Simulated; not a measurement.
**Molecular dynamics of Sr$_{4}$Y$_{2}$Tl$_{2}$Cu$_{3}$O$_{14}$**

The input (input.yaml):

```yaml
crystal:
  lattice:
    - [0.0, 12.313704, 3.885839]
    - [3.872093, 0.0, 3.885839]
    - [3.872093, 12.313704, 0.0]
  atoms:
    - { symbol: Sr, position: [0.36647867, 0.11975947, 0.41757814] }
    - { symbol: Sr, position: [0.11256688, 0.44597624, 0.100037] }
    - { symbol: "Y", position: [0.25132707, 0.24931415, 0.23274859] }
    - { symbol: Tl, position: [0.02993838, -0.00574994, 0.96009304] }
    - { symbol: Cu, position: [0.30603812, 0.67111939, 0.34153335] }
    - { symbol: O, position: [0.03311366, 0.8849498, 0.60489746] }
    - { symbol: O, position: [0.52136936, 0.9854276, 0.08906095] }
    - { symbol: O, position: [0.94912878, 0.0319043, 0.45704764] }
    - { symbol: O, position: [0.45368237, 0.09574068, 0.91975318] }
    - { symbol: O, position: [1.00038867, 0.56603695, -0.00124194] }
    - { symbol: O, position: [0.39638836, 0.55341157, 0.44820614] }
    - { symbol: O, position: [0.04990772, 0.94691897, 0.1201029] }
    - { symbol: Sr, position: [0.86015529, 0.60418064, 0.93753937] }
    - { symbol: Sr, position: [0.59203569, 0.94462074, 0.61930933] }
    - { symbol: "Y", position: [0.79005228, 0.73302893, 0.707474] }
    - { symbol: Tl, position: [0.55782952, 0.55233955, 0.44735264] }
    - { symbol: Cu, position: [0.81438454, 0.15920238, 0.82523819] }
    - { symbol: Cu, position: [0.719575, 0.31749141, 0.65508401] }
    - { symbol: O, position: [0.58315946, 0.46790232, 0.0487982] }
    - { symbol: O, position: [0.06402717, 0.39237683, 0.5509707] }
    - { symbol: O, position: [0.4949649, 0.56777714, 0.88319802] }
    - { symbol: O, position: [0.99700753, 0.54939419, 0.38637044] }
    - { symbol: O, position: [0.45253523, 0.98341588, 0.5399117] }
    - { symbol: O, position: [0.89001591, 0.05730997, 0.93494282] }
    - { symbol: O, position: [0.57661301, 0.44248685, 0.59579786] }
basis:
  ecutwfc: 420.0
kpoints:
  mp_grid: { grid: [2, 2, 2] }
hamiltonian:
  xc: pbe
scf:
  occupations: { method: fermi_dirac, width: 0.05 }
  lower_state_search: "off"
md:
  timestep: 1
  n_steps: 210
  ensemble: nve
  temperature: 1560.0
  initial_velocities: maxwell_boltzmann
  seed: 518917
```

Command:

```bash
$ dft run input.yaml --threads 2 --pin off --max-ram 5120MiB --backend cpu --events-out ev --progress --plain --runs-dir out
```

It goes on from the last frame of an earlier run, with new velocities.

Output, in part (step lines):

```
md step     0: t =     0.00 fs  T =  1560.0 K  F+E_penalty+E_count = -72592.63899442 eV  E_kin = 4.839494 eV  conserved = -72587.79950006 eV  (12 SCF iters)
md step     1: t =     1.00 fs  T =  1583.2 K  F+E_penalty+E_count = -72592.71100050 eV  E_kin = 4.911392 eV  conserved = -72587.79960845 eV  (10 SCF iters)
md step     2: t =     2.00 fs  T =  1601.9 K  F+E_penalty+E_count = -72592.76904926 eV  E_kin = 4.969342 eV  conserved = -72587.79970689 eV  (10 SCF iters)
md step     3: t =     3.00 fs  T =  1615.5 K  F+E_penalty+E_count = -72592.81160533 eV  E_kin = 5.011813 eV  conserved = -72587.79979256 eV  (10 SCF iters)
md step     4: t =     4.00 fs  T =  1623.8 K  F+E_penalty+E_count = -72592.83735217 eV  E_kin = 5.037489 eV  conserved = -72587.79986303 eV  (10 SCF iters)
md step     5: t =     5.00 fs  T =  1626.3 K  F+E_penalty+E_count = -72592.84522664 eV  E_kin = 5.045310 eV  conserved = -72587.79991618 eV  (4 SCF iters)
md step     6: t =     6.00 fs  T =  1622.9 K  F+E_penalty+E_count = -72592.83444468 eV  E_kin = 5.034494 eV  conserved = -72587.79995035 eV  (4 SCF iters)
md step     7: t =     7.00 fs  T =  1613.2 K  F+E_penalty+E_count = -72592.80452018 eV  E_kin = 5.004555 eV  conserved = -72587.79996567 eV  (4 SCF iters)
[... lines left out ...]
md step   210: t =   210.00 fs  T =  1095.3 K  F+E_penalty+E_count = -72591.19684543 eV  E_kin = 3.397838 eV  conserved = -72587.79900694 eV  (12 SCF iters)
```

The steps, from the saved trajectory:

```json
{"time (fs)": "0.0", "T (K)": "1560", "potential energy less start (eV)": "0.000", "conserved less start (meV/atom)": "0.00"}
{"time (fs)": "7.0", "T (K)": "1613", "potential energy less start (eV)": "-0.166", "conserved less start (meV/atom)": "-0.02"}
{"time (fs)": "14.0", "T (K)": "1382", "potential energy less start (eV)": "0.552", "conserved less start (meV/atom)": "0.00"}
{"time (fs)": "21.0", "T (K)": "1002", "potential energy less start (eV)": "1.733", "conserved less start (meV/atom)": "0.05"}
{"time (fs)": "28.0", "T (K)": "783", "potential energy less start (eV)": "2.411", "conserved less start (meV/atom)": "0.07"}
{"time (fs)": "35.0", "T (K)": "844", "potential energy less start (eV)": "2.222", "conserved less start (meV/atom)": "0.03"}
{"time (fs)": "42.0", "T (K)": "969", "potential energy less start (eV)": "1.834", "conserved less start (meV/atom)": "0.01"}
{"time (fs)": "49.0", "T (K)": "973", "potential energy less start (eV)": "1.822", "conserved less start (meV/atom)": "0.01"}
{"time (fs)": "56.0", "T (K)": "872", "potential energy less start (eV)": "2.135", "conserved less start (meV/atom)": "0.05"}
{"time (fs)": "63.0", "T (K)": "881", "potential energy less start (eV)": "2.107", "conserved less start (meV/atom)": "0.07"}
{"time (fs)": "70.0", "T (K)": "1088", "potential energy less start (eV)": "1.464", "conserved less start (meV/atom)": "0.01"}
{"time (fs)": "77.0", "T (K)": "1194", "potential energy less start (eV)": "1.135", "conserved less start (meV/atom)": "-0.02"}
{"time (fs)": "84.0", "T (K)": "1054", "potential energy less start (eV)": "1.571", "conserved less start (meV/atom)": "0.03"}
{"time (fs)": "91.0", "T (K)": "952", "potential energy less start (eV)": "1.888", "conserved less start (meV/atom)": "0.06"}
{"time (fs)": "98.0", "T (K)": "1017", "potential energy less start (eV)": "1.684", "conserved less start (meV/atom)": "0.02"}
{"time (fs)": "105.0", "T (K)": "1033", "potential energy less start (eV)": "1.636", "conserved less start (meV/atom)": "0.01"}
{"time (fs)": "112.0", "T (K)": "978", "potential energy less start (eV)": "1.807", "conserved less start (meV/atom)": "0.05"}
{"time (fs)": "119.0", "T (K)": "1005", "potential energy less start (eV)": "1.722", "conserved less start (meV/atom)": "0.04"}
{"time (fs)": "126.0", "T (K)": "1071", "potential energy less start (eV)": "1.517", "conserved less start (meV/atom)": "0.04"}
{"time (fs)": "133.0", "T (K)": "1139", "potential energy less start (eV)": "1.306", "conserved less start (meV/atom)": "0.03"}
{"time (fs)": "140.0", "T (K)": "1190", "potential energy less start (eV)": "1.150", "conserved less start (meV/atom)": "0.04"}
{"time (fs)": "147.0", "T (K)": "1256", "potential energy less start (eV)": "0.944", "conserved less start (meV/atom)": "0.01"}
{"time (fs)": "154.0", "T (K)": "1244", "potential energy less start (eV)": "0.981", "conserved less start (meV/atom)": "0.01"}
{"time (fs)": "161.0", "T (K)": "1163", "potential energy less start (eV)": "1.234", "conserved less start (meV/atom)": "0.05"}
{"time (fs)": "168.0", "T (K)": "1177", "potential energy less start (eV)": "1.190", "conserved less start (meV/atom)": "0.03"}
{"time (fs)": "175.0", "T (K)": "1202", "potential energy less start (eV)": "1.111", "conserved less start (meV/atom)": "0.02"}
{"time (fs)": "182.0", "T (K)": "1161", "potential energy less start (eV)": "1.239", "conserved less start (meV/atom)": "0.02"}
{"time (fs)": "189.0", "T (K)": "1040", "potential energy less start (eV)": "1.615", "conserved less start (meV/atom)": "0.03"}
{"time (fs)": "196.0", "T (K)": "924", "potential energy less start (eV)": "1.975", "conserved less start (meV/atom)": "0.06"}
{"time (fs)": "203.0", "T (K)": "968", "potential energy less start (eV)": "1.839", "conserved less start (meV/atom)": "0.04"}
{"time (fs)": "210.0", "T (K)": "1095", "potential energy less start (eV)": "1.442", "conserved less start (meV/atom)": "0.02"}
```

The run went to its last step. The conserved energy stayed within 0.074 meV per atom of its start (net change 0.02 meV per atom), so the integration is sound. A run of 0.21 ps of so small a system gives no equilibrium averages. Limits of this set-up: coarse k mesh, odd electron count without spin.

Mean squared displacements from the first frame to the last, about the centre of mass: Sr 0.21 Å², Y 0.09 Å², Tl 0.36 Å², Cu 0.07 Å², O 0.24 Å².

Last frame:

```xyz
25
Lattice="0.0000 12.3137 3.8858 3.8721 0.0000 3.8858 3.8721 12.3137 0.0000" Properties=species:S:1:pos:R:3
Sr 1.809 9.670 2.231
Sr 1.945 2.571 2.046
Y 1.693 5.926 2.019
Tl 3.788 12.429 0.363
Cu 3.950 8.200 3.969
O 6.055 7.677 4.264
O 3.923 7.675 5.761
O 2.123 16.990 4.133
O 3.718 16.885 2.111
O 1.574 12.258 5.600
O 3.803 10.088 4.129
O 3.715 2.066 3.643
Sr 5.453 22.091 6.029
Sr 5.663 14.716 6.113
Y 5.830 18.300 5.693
Tl 4.231 12.317 3.642
Cu 3.963 20.382 3.975
Cu 3.927 16.888 4.041
O 1.896 7.518 3.896
O 3.971 7.572 2.206
O 5.634 16.940 3.791
O 4.021 16.758 5.790
O 6.269 12.150 5.926
O 3.720 22.687 3.526
O 4.011 14.337 4.130
```

Time of the run: 28 min on 2 threads of Intel(R) Xeon(R) Platinum 8488C (Sapphire Rapids), on a shared host, peak memory 1.3 GiB.
